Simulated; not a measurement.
# B: structure types compared

2 trial structures of B are relaxed, then compared.

Computed with an electronic-structure code (DFT PBE, scalar-relativistic, plane waves, PAW, unless a step's input says otherwise).

## (1) Starting point

Symmetry: I4/mmm, No. 139, tetragonal system. Conventional cell: a = 2.122 Å, b = 2.122 Å, c = 3.228 Å, α = 90.00°, β = 90.00°, γ = 90.00°. B (site symmetry 4/mmm) is surrounded by 12 B at 2.12 to 2.20 Å.

As a file:

```
CELL_PARAMETERS angstrom
-1.06084 1.06084 1.61391
1.06084 -1.06084 1.61391
1.06084 1.06084 -1.61391
ATOMIC_POSITIONS crystal
B 0.00000 0.00000 0.00000
```

This is candidate A: indium (bct) type (I4/mmm, No. 139).

## (2) A first look at the start (candidate A)

input.yaml reads:

```yaml
crystal:
  lattice:
    - [-1.0608405422, 1.0608405422, 1.6139141281]
    - [1.0608405422, -1.0608405422, 1.6139141281]
    - [1.0608405422, 1.0608405422, -1.6139141281]
  atoms:
    - { symbol: B, position: [0.0, 0.0, 0.0] }
basis:
  ecutwfc: 420
kpoints:
  mp_grid: { grid: [12, 12, 12] }
hamiltonian:
  xc: pbe
scf:
  occupations: { method: gaussian, width: 0.1 }
  lower_state_search: "off"
output:
  forces: true
  stress: true
  eigenvalues: true
```

Log (excerpt; [...] marks lines left out):

```text
[...]
SCF converged after 6 iterations
Free energy (F): -154.366312 eV
[...]
E sigma→0 (E₀):  -154.365534 eV
Entropy (-TS):   -0.001556 eV (-1.556 meV/atom)
Fermi energy:    11.263468 eV
[...]
--- Forces (eV/Å), atoms counted from 1 ---
  atom   1  B      0.00000000     0.00000000     0.00000000
[...]
--- Stress (GPa, compression-positive) ---
      -32.285571       0.000000       0.000000
        0.000000     -32.285571       0.000000
       -0.000000      -0.000000     -44.208742
  P = ⅓ Tr σ = -36.2600 GPa (-362.600 kbar)
--- Band table (eV; the first three rows and the last of 163) ---
  k-point 0: bands = ["-5.5233", "24.3409", "24.5018", "24.5018", "39.6417", "40.5837"]
[...]
```

It took 0.8 s on 1 thread of an Arm CPU, shared host; peak memory 0.24 GiB.

The probe gives pressure -36.3 GPa, largest force 0.00 eV/Å, gap on this mesh none (metal). With stress or forces this large, a rough relaxation on a coarse mesh goes ahead of the careful one.

## (3) Coarse relaxation (candidate A)

Changes to input.yaml since step 2:

```diff
@@ -10,3 +10,3 @@
 kpoints:
-  mp_grid: { grid: [12, 12, 12] }
+  mp_grid: { grid: [10, 10, 10] }
 hamiltonian:
@@ -20 +20,6 @@
   eigenvalues: true
+relax:
+  adjacent_minimum: "off"
+  f_tol: 0.04
+  max_steps: 70
+  cell: { stress_tol: 0.4 }
```

Log:

```text
Warning: RAYON_NUM_THREADS=1 ignored (pool sized by the plan → 1); use --threads N
Engine: dft, aarch64-unknown-linux-gnu
Pseudopotentials: kind: paw
Pseudopotential: B, paw, valence charge 3, recommended cutoff 420 eV (normal), B.paw
Functional definition: PBE
  parameter kappa = 0.804
  parameter beta = 0.06672455060314922
  exchange = pbe_x(kappa = kappa, mu = beta*pi^2/3)
  correlation = pbe_c(beta = beta)
Crystal: 1 atoms, lattice volume = 7.265 Å³
Basis set: ecut = 420 eV, 145 PW (Γ), exchange–correlation on 30×30×30 points (8 copies of the dense FFT grid, shifted against one another)
Bands: 6, of which v1, the nominal top of the filled ones, is band 2 counted from 1 (1 counted from 0)
Symmetry: 16 space group operations
Space group: I4/mmm (ITA 139), of the structure as read, at distance tolerance 1.9e-5 Å
k-points: 102 of 1000
Non-local potential: B, projectors of the file, l = 0: 2, l = 1: 2, l = 2: 1
PAW form: soft (Blöchl's): semilocal exchange-correlation on the pseudo side does not see the compensation charge
PAW one-centre angular grid: B, 110 points (default); XC on 64 Gauss nodes
Initial density: superposition of atomic densities (neutral atoms: chi_scale 0, normalization atom), corrected by the library's trained network
Initial wavefunctions: pseudopotential atomic-orbital guess
Functional: x = pbe(κ = 0.804, μ = 0.2195149727645171), c = pbe(β = 0.06672455060314922)
SCF iter   1: F=—  HF=-154.363779 eV  |F-HF|=—  |Δ(HF+E_count)|=         —  Δρ=2.12e-3  dr2=1.29e-4  ethr=1.77e-3  ⟨swp⟩=4.4  Hψ=4535  notcnv=0
preconditioner: auto → none  [metal: Δε(μ)=0.089 eV  Ē_g=20.986 eV  σ=0.100 eV  W_gap=0.40  n_scr=0 (ndim 8)  ℏωp=23.9 eV  f_vac=0.000  D(μ)=0.29/eV (n_scr^D=0)]
SCF iter   2: F=—  HF=-154.363789 eV  |F-HF|=—  |Δ(HF+E_count)|=   9.64e-6  Δρ=1.00e-3  dr2=2.66e-5  ethr=4.30e-6  ⟨swp⟩=1.0  Hψ=1433  notcnv=0
SCF iter   3: F=—  HF=-154.363813 eV  |F-HF|=—  |Δ(HF+E_count)|=   2.37e-5  Δρ=8.89e-5  dr2=2.68e-7  ethr=8.85e-7  ⟨swp⟩=1.0  Hψ=558  notcnv=0
iter 4 did not close the SCF: its close was put off for the readings that it lacked (scf_convergence_deferred on its scf_iter line)
SCF iter   4: F=-154.363813 eV  HF=-154.363813 eV  |F-HF|=1.78e-9  |Δ(HF+E_count)|=   7.18e-8  Δρ=2.25e-5  dr2=2.17e-8  ethr=8.94e-9  ⟨swp⟩=1.0  Hψ=558  notcnv=0
iter 5 did not close the SCF: its close was put off for the readings that it lacked (scf_convergence_deferred on its scf_iter line)
SCF iter   5: F=-154.363813 eV  HF=-154.363813 eV  |F-HF|=9.66e-13  |Δ(HF+E_count)|=   1.21e-9  Δρ=6.54e-7  dr2=1.71e-11  ethr=7.24e-10  ⟨swp⟩=1.0  Hψ=558  notcnv=0
SCF iter   6: F=-154.363813 eV  HF=-154.363813 eV  |F-HF|=1.22e-12  |Δ(HF+E_count)|=  8.01e-12  Δρ=4.70e-7  dr2=1.06e-11  ethr=1.00e-12  ⟨swp⟩=2.0  Hψ=2145  notcnv=0
SCF 1 converged in 6 iterations: F = -154.363813 eV  dr2 = 1.06e-11
relax step   1: F+E_penalty+E_count = -154.36381288 eV  Δ(F+E_penalty+E_count) = +0.000e0 eV  max|allowed force component| = 0.000e0 eV/Å  Δτ_max = 0.0000 Å  P = -37.138 GPa  Ω = 7.265 Å³  (6 SCF iters, dr2 threshold 1.00e-7 eV, accepted)
Crystal: 1 atoms, lattice volume = 6.404 Å³
Basis set: ecut = 420 eV, 129 PW (Γ), exchange–correlation on 30×30×30 points (8 copies of the dense FFT grid, shifted against one another)
Initial density: handed on by an earlier stage of this run
Initial wavefunctions: those handed on with the density
iter 1 solved again at ethr=4.39e-5 eV; its pass at ethr=3.10e-3 eV (dr2=1.32e-3 eV) is discarded
SCF iter   1: F=—  HF=-154.520694 eV  |F-HF|=—  |Δ(HF+E_count)|=         —  Δρ=6.54e-3  dr2=1.35e-3  ethr=4.39e-5  ⟨swp⟩=1.0  Hψ=5863  notcnv=0
preconditioner: auto → none  [insulator: Δε(μ)=0.185 eV  Ē_g=22.917 eV  σ=0.100 eV  W_gap=0.81  n_scr=0 (ndim 8)  ℏωp=25.4 eV  f_vac=0.000  D(μ)=0.10/eV (n_scr^D=0)  ε∞_Penn≈2.2]
SCF iter   2: F=—  HF=-154.520218 eV  |F-HF|=—  |Δ(HF+E_count)|=   4.77e-4  Δρ=3.09e-3  dr2=2.91e-4  ethr=4.39e-5  ⟨swp⟩=1.0  Hψ=612  notcnv=0
SCF iter   3: F=—  HF=-154.520102 eV  |F-HF|=—  |Δ(HF+E_count)|=   1.15e-4  Δρ=1.06e-4  dr2=2.74e-7  ethr=9.69e-6  ⟨swp⟩=1.3  Hψ=652  notcnv=0
SCF iter   4: F=—  HF=-154.520104 eV  |F-HF|=—  |Δ(HF+E_count)|=   1.29e-6  Δρ=6.92e-6  dr2=6.29e-10  ethr=3.33e-9  ⟨swp⟩=5.1  Hψ=3111  notcnv=0
SCF iter   5: F=-154.520104 eV  HF=-154.520104 eV  |F-HF|=4.38e-12  |Δ(HF+E_count)|=  6.14e-10  Δρ=5.75e-7  dr2=5.68e-12  ethr=2.10e-11  ⟨swp⟩=1.1  Hψ=1659  notcnv=0
SCF 2 converged in 5 iterations: F = -154.520104 eV  dr2 = 5.68e-12
relax step   2: F+E_penalty+E_count = -154.52010351 eV  Δ(F+E_penalty+E_count) = -1.563e-1 eV  max|allowed force component| = 0.000e0 eV/Å  Δτ_max = 0.0000 Å  P = -17.317 GPa  Ω = 6.404 Å³  energy of the carried Pulay correction = +1.933e-3 eV  (5 SCF iters, dr2 threshold 1.00e-7 eV, accepted)
Crystal: 1 atoms, lattice volume = 5.828 Å³
Basis set: ecut = 420 eV, 113 PW (Γ), exchange–correlation on 30×30×30 points (8 copies of the dense FFT grid, shifted against one another)
iter 1 solved again at ethr=3.42e-5 eV; its pass at ethr=3.10e-3 eV (dr2=1.03e-3 eV) is discarded
SCF iter   1: F=—  HF=-154.550756 eV  |F-HF|=—  |Δ(HF+E_count)|=         —  Δρ=6.16e-3  dr2=1.05e-3  ethr=3.42e-5  ⟨swp⟩=1.0  Hψ=5846  notcnv=0
preconditioner: auto → none  [metal: Δε(μ)=0.083 eV  Ē_g=24.488 eV  σ=0.100 eV  W_gap=0.42  n_scr=0 (ndim 8)  ℏωp=26.6 eV  f_vac=0.000  D(μ)=0.24/eV (n_scr^D=0)]
SCF iter   2: F=—  HF=-154.550463 eV  |F-HF|=—  |Δ(HF+E_count)|=   2.93e-4  Δρ=2.96e-3  dr2=2.36e-4  ethr=3.42e-5  ⟨swp⟩=1.0  Hψ=612  notcnv=0
SCF iter   3: F=—  HF=-154.550387 eV  |F-HF|=—  |Δ(HF+E_count)|=   7.56e-5  Δρ=7.30e-5  dr2=1.06e-7  ethr=7.86e-6  ⟨swp⟩=1.0  Hψ=612  notcnv=0
SCF iter   4: F=—  HF=-154.550388 eV  |F-HF|=—  |Δ(HF+E_count)|=   4.21e-7  Δρ=8.35e-6  dr2=8.70e-10  ethr=3.33e-9  ⟨swp⟩=5.0  Hψ=3098  notcnv=0
SCF iter   5: F=-154.550388 eV  HF=-154.550388 eV  |F-HF|=2.10e-12  |Δ(HF+E_count)|=  7.25e-10  Δρ=4.28e-7  dr2=2.71e-12  ethr=2.90e-11  ⟨swp⟩=1.8  Hψ=1636  notcnv=0
SCF 3 converged in 5 iterations: F = -154.550388 eV  dr2 = 2.71e-12
relax step   3: F+E_penalty+E_count = -154.55038790 eV  Δ(F+E_penalty+E_count) = -3.028e-2 eV  max|allowed force component| = 0.000e0 eV/Å  Δτ_max = 0.0000 Å  P = +4.185 GPa  Ω = 5.828 Å³  energy of the carried Pulay correction = +3.394e-3 eV  (5 SCF iters, dr2 threshold 1.00e-7 eV, accepted)
Crystal: 1 atoms, lattice volume = 5.931 Å³
Basis set: ecut = 420 eV, 121 PW (Γ), exchange–correlation on 30×30×30 points (8 copies of the dense FFT grid, shifted against one another)
iter 1 solved again at ethr=1.15e-6 eV; its pass at ethr=3.10e-3 eV (dr2=3.45e-5 eV) is discarded
SCF iter   1: F=—  HF=-154.551314 eV  |F-HF|=—  |Δ(HF+E_count)|=         —  Δρ=1.11e-3  dr2=3.48e-5  ethr=1.15e-6  ⟨swp⟩=1.7  Hψ=5516  notcnv=0
preconditioner: auto → none  [metal: Δε(μ)=0.096 eV  Ē_g=24.194 eV  σ=0.100 eV  W_gap=0.48  n_scr=0 (ndim 8)  ℏωp=26.4 eV  f_vac=0.000  D(μ)=0.25/eV (n_scr^D=0)]
SCF iter   2: F=—  HF=-154.551306 eV  |F-HF|=—  |Δ(HF+E_count)|=   8.07e-6  Δρ=5.36e-4  dr2=7.93e-6  ethr=1.15e-6  ⟨swp⟩=1.0  Hψ=612  notcnv=0
SCF iter   3: F=-154.551303 eV  HF=-154.551303 eV  |F-HF|=2.03e-10  |Δ(HF+E_count)|=   2.38e-6  Δρ=1.45e-5  dr2=4.22e-9  ethr=3.33e-9  ⟨swp⟩=3.6  Hψ=2596  notcnv=0
SCF 4 converged in 3 iterations: F = -154.551303 eV  dr2 = 4.22e-9
relax step   4: F+E_penalty+E_count = -154.55130324 eV  Δ(F+E_penalty+E_count) = -9.153e-4 eV  max|allowed force component| = 0.000e0 eV/Å  Δτ_max = 0.0000 Å  P = -0.521 GPa  Ω = 5.931 Å³  energy of the carried Pulay correction = +3.125e-3 eV  (3 SCF iters, dr2 threshold 1.00e-7 eV, accepted)
Crystal: 1 atoms, lattice volume = 5.919 Å³
iter 1 solved again at ethr=1.25e-8 eV; its pass at ethr=3.10e-3 eV (dr2=3.75e-7 eV) is discarded
SCF iter   1: F=—  HF=-154.551352 eV  |F-HF|=—  |Δ(HF+E_count)|=         —  Δρ=1.12e-4  dr2=3.77e-7  ethr=1.25e-8  ⟨swp⟩=1.4  Hψ=5266  notcnv=0
preconditioner: auto → none  [metal: Δε(μ)=0.097 eV  Ē_g=24.227 eV  σ=0.100 eV  W_gap=0.49  n_scr=0 (ndim 8)  ℏωp=26.4 eV  f_vac=0.000  D(μ)=0.25/eV (n_scr^D=0)]
SCF iter   2: F=-154.551353 eV  HF=-154.551353 eV  |F-HF|=3.66e-8  |Δ(HF+E_count)|=   5.00e-7  Δρ=5.35e-5  dr2=8.33e-8  ethr=3.33e-9  ⟨swp⟩=2.4  Hψ=1718  notcnv=0
SCF 5 converged in 2 iterations: F = -154.551353 eV  dr2 = 8.33e-8
relax step   5: F+E_penalty+E_count = -154.55135269 eV  Δ(F+E_penalty+E_count) = -4.945e-5 eV  max|allowed force component| = 0.000e0 eV/Å  Δτ_max = 0.0000 Å  P = +0.005 GPa  Ω = 5.919 Å³  energy of the carried Pulay correction = +3.156e-3 eV  (2 SCF iters, dr2 threshold 1.00e-7 eV, accepted)
Initial wavefunctions: pseudopotential atomic-orbital guess (no wavefunctions were taken with the density)
iter 1 solved again at ethr=7.20e-8 eV; its pass at ethr=3.10e-3 eV (dr2=2.16e-6 eV) is discarded
SCF iter   1: F=—  HF=-154.550256 eV  |F-HF|=—  |Δ(HF+E_count)|=         —  Δρ=4.19e-4  dr2=1.07e-6  ethr=7.20e-8  ⟨swp⟩=2.0  Hψ=6159  notcnv=0
preconditioner: auto → none  [metal: Δε(μ)=0.097 eV  Ē_g=24.228 eV  σ=0.100 eV  W_gap=0.49  n_scr=0 (ndim 8)  ℏωp=26.4 eV  f_vac=0.000  D(μ)=0.25/eV (n_scr^D=0)]
SCF iter   2: F=—  HF=-154.550260 eV  |F-HF|=—  |Δ(HF+E_count)|=   3.95e-6  Δρ=2.13e-4  dr2=2.82e-7  ethr=3.56e-8  ⟨swp⟩=1.0  Hψ=612  notcnv=0
SCF iter   3: F=-154.550261 eV  HF=-154.550261 eV  |F-HF|=3.12e-11  |Δ(HF+E_count)|=   1.28e-6  Δρ=1.47e-6  dr2=3.11e-11  ethr=2.13e-11  ⟨swp⟩=3.0  Hψ=1955  notcnv=0
SCF 6 converged in 3 iterations: F = -154.550261 eV  dr2 = 3.11e-11
relax step   6: F+E_penalty+E_count = -154.55026128 eV  Δ(F+E_penalty+E_count) = +1.091e-3 eV  max|allowed force component| = 0.000e0 eV/Å  Δτ_max = 0.0000 Å  P = -0.421 GPa  Ω = 5.919 Å³  stress off target by 4.40e-1 GPa  SCF on the basis re-selected at this cell (its energy is not comparable with the rows above)  (3 SCF iters)
basis re-selected at this cell: Δ(F+E_penalty+E_count) = +1.091e-3 eV, ΔP = -0.426 GPa vs the last step (what re-selecting the basis moved, of the pressure what is left beyond the Pulay correction that the steps carried, after the strain that the cell walked since its last selection, with what the two solves' SCF thresholds leave and, on support functions, any second-order correction that the steps lacked; it is no measure of the basis error at this ecutwfc). This SCF's stress stands 4.40e-1 GPa from its target on what of the cell is left free (relax.cell.stress_tol is 4.00e-1 GPa) and its largest allowed force component is 0.00e0 eV/Å (relax.f_tol is 4.00e-2 eV/Å): not within both, so this SCF does not close the relaxation
Crystal: 1 atoms, lattice volume = 5.909 Å³
iter 1 solved again at ethr=8.89e-9 eV; its pass at ethr=3.10e-3 eV (dr2=2.67e-7 eV) is discarded
SCF iter   1: F=—  HF=-154.550289 eV  |F-HF|=—  |Δ(HF+E_count)|=         —  Δρ=9.72e-5  dr2=2.68e-7  ethr=8.89e-9  ⟨swp⟩=1.4  Hψ=5223  notcnv=0
preconditioner: auto → none  [metal: Δε(μ)=0.097 eV  Ē_g=24.255 eV  σ=0.100 eV  W_gap=0.48  n_scr=0 (ndim 8)  ℏωp=26.5 eV  f_vac=0.000  D(μ)=0.25/eV (n_scr^D=0)]
SCF iter   2: F=-154.550290 eV  HF=-154.550290 eV  |F-HF|=2.24e-8  |Δ(HF+E_count)|=   5.61e-7  Δρ=4.69e-5  dr2=6.08e-8  ethr=3.33e-9  ⟨swp⟩=2.1  Hψ=1693  notcnv=0
SCF 7 converged in 2 iterations: F = -154.550290 eV  dr2 = 6.08e-8
relax step   7: F+E_penalty+E_count = -154.55028980 eV  Δ(F+E_penalty+E_count) = -2.852e-5 eV  max|allowed force component| = 0.000e0 eV/Å  Δτ_max = 0.0000 Å  P = +0.008 GPa  Ω = 5.909 Å³  energy of the carried Pulay correction = +1.604e-5 eV  (2 SCF iters, dr2 threshold 1.00e-7 eV, accepted)
iter 1 solved again at ethr=3.93e-8 eV; its pass at ethr=3.10e-3 eV (dr2=1.18e-6 eV) is discarded
SCF iter   1: F=—  HF=-154.550266 eV  |F-HF|=—  |Δ(HF+E_count)|=         —  Δρ=4.87e-5  dr2=6.15e-8  ethr=3.93e-8  ⟨swp⟩=2.0  Hψ=6163  notcnv=0
SCF iter   2: F=—  HF=-154.550267 eV  |F-HF|=—  |Δ(HF+E_count)|=   1.88e-7  Δρ=2.39e-5  dr2=1.44e-8  ethr=2.05e-9  ⟨swp⟩=1.0  Hψ=612  notcnv=0
SCF iter   3: F=-154.550267 eV  HF=-154.550267 eV  |F-HF|=2.84e-14  |Δ(HF+E_count)|=   3.25e-9  Δρ=4.95e-7  dr2=4.56e-12  ethr=2.13e-11  ⟨swp⟩=3.0  Hψ=1829  notcnv=0
SCF 8 converged in 3 iterations: F = -154.550267 eV  dr2 = 4.56e-12
relax step   8: F+E_penalty+E_count = -154.55026658 eV  Δ(F+E_penalty+E_count) = +2.323e-5 eV  max|allowed force component| = 0.000e0 eV/Å  Δτ_max = 0.0000 Å  P = +0.007 GPa  Ω = 5.909 Å³  stress off target by 1.50e-2 GPa  SCF on the basis re-selected at this cell (its energy is not comparable with the rows above)  (3 SCF iters)
basis re-selected at this cell: Δ(F+E_penalty+E_count) = +2.323e-5 eV, ΔP = -0.001 GPa vs the last step (what re-selecting the basis moved, of the pressure what is left beyond the Pulay correction that the steps carried, after the strain that the cell walked since its last selection, with what the two solves' SCF thresholds leave and, on support functions, any second-order correction that the steps lacked; it is no measure of the basis error at this ecutwfc). This SCF's stress stands 1.50e-2 GPa from its target on what of the cell is left free (relax.cell.stress_tol is 4.00e-1 GPa) and its largest allowed force component is 0.00e0 eV/Å (relax.f_tol is 4.00e-2 eV/Å): within both
SCF converged after 3 iterations
Free energy (F): -154.550267 eV
Harris-Foulkes:  -154.550267 eV  (|F-HF|=2.84e-14)
Internal energy: -154.549023 eV  (E = F + TS)
E sigma→0 (E₀):  -154.549645 eV
Entropy (-TS):   -0.001243 eV (-1.243 meV/atom)
Fermi energy:    14.208676 eV
--- Per-component energies (eV) ---
  E_band       = 18.940828
  E_kinetic    = 48.683415
  E_local      = -0.462608  (includes V_loc(G=0)·N_el)
  E_nonlocal   = 11.328678
  E_hartree    = 0.252575
  E_xc         = -32.465450
  E_vxc        = -38.650341  (∫ρ·V_xc dr)
  E_paw        = -78.378069  (= ΣΔE_a)
  E_vpaw       = -2.463465  (= ΣTr[D̂ρ^β])
  E_aug_tail   = -0.000002  (compensation charges beyond the density's cutoff)
  E_ewald      = -103.507562
  E_smearing   = -0.001243  (= −TS)
  E_closure    = -0.000000  (closes the sum)
  Σ components = -154.550267   (vs F -154.550267, Δ=0.00e0)
--- Forces (eV/Å), atoms counted from 1 ---
  atom   1  B      0.00000000     0.00000000     0.00000000
  max |Σ_I F_I| component: 6.16e-33 eV/Å
--- Stress (GPa, compression-positive) ---
        0.015046      -0.000000       0.000000
       -0.000000       0.015046      -0.000000
        0.000000       0.000000      -0.009959
  P = ⅓ Tr σ = 0.0067 GPa (0.067 kbar)
--- Band table (eV; the first three rows and the last of 102) ---
  k-point 0: bands = ["-4.7449", "30.2239", "30.3748", "30.3748", "46.2021", "47.2199"]
  k-point 1: bands = ["-4.1347", "28.4237", "28.6761", "30.1457", "41.8807", "48.7852"]
  k-point 2: bands = ["-2.3065", "24.9210", "25.6351", "29.1769", "36.6359", "41.8316"]
  k-point 101: bands = ["6.1881", "12.2390", "21.8258", "21.8258", "31.7845", "36.5419"]
--- Relaxed structure (6 steps of the walk, 6 accepted, 2 SCFs on fresh bases) ---
  F+E_penalty+E_count = -154.55026658 eV   max|allowed force component| = 0.000e0 eV/Å   (the final SCF, on the basis selected at the relaxed cell)
  cell:  # Å, volume = 5.9094 Å³
    - [-0.9908442122329839, 0.9908442122329839, 1.5047860826426047]
    - [0.9908442122329839, -0.9908442122329839, 1.5047860826426047]
    - [0.9908442122329839, 0.9908442122329839, -1.5047860826426047]
  atoms:
    - { symbol: B, position: [0.0, 0.0, 0.0] }
```

Run time: 4.8 s. Hardware: 1 thread of an Arm CPU, shared host; peak memory 0.24 GiB.

The steps of the relaxation:

| step | energy from step 1 (eV/cell) | largest force component (eV/Å) | pressure (GPa) | volume (Å³) |
| --- | --- | --- | --- | --- |
| 1 | 0.0000 | 0.0000 | -37.14 | 7.27 |
| 2 | -0.1563 | 0.0000 | -17.32 | 6.40 |
| 3 | -0.1866 | 0.0000 | 4.18 | 5.83 |
| 4 | -0.1875 | 0.0000 | -0.52 | 5.93 |
| 5 | -0.1875 | 0.0000 | 0.01 | 5.92 |
| 6 | -0.1864 | 0.0000 | -0.42 | 5.92 |
| 7 | -0.1865 | 0.0000 | 0.01 | 5.91 |
| 8 | -0.1865 | 0.0000 | 0.01 | 5.91 |

Step 1 is the start. Steps 6, 8 each repeat the geometry before them on a plane-wave basis chosen anew, so the energy can jump there without any move.

Lengths and angles in the start's conventional setting:

|  | before | after | change |
| --- | --- | --- | --- |
| a (Å) | 2.122 | 1.982 | -6.6 % |
| b (Å) | 2.122 | 1.982 | -6.6 % |
| c (Å) | 3.228 | 3.010 | -6.8 % |
| volume (Å³/atom) | 7.27 | 5.91 | -18.7 % |
| shortest distance (Å) | 2.122 | 1.982 | -6.6 % |
| space group (0.01 Å) | I4/mmm | I4/mmm | same |

The run keeps the 16 symmetry operations of the start, so it could not have lowered the symmetry.

(Continued in part 2 of 4.)
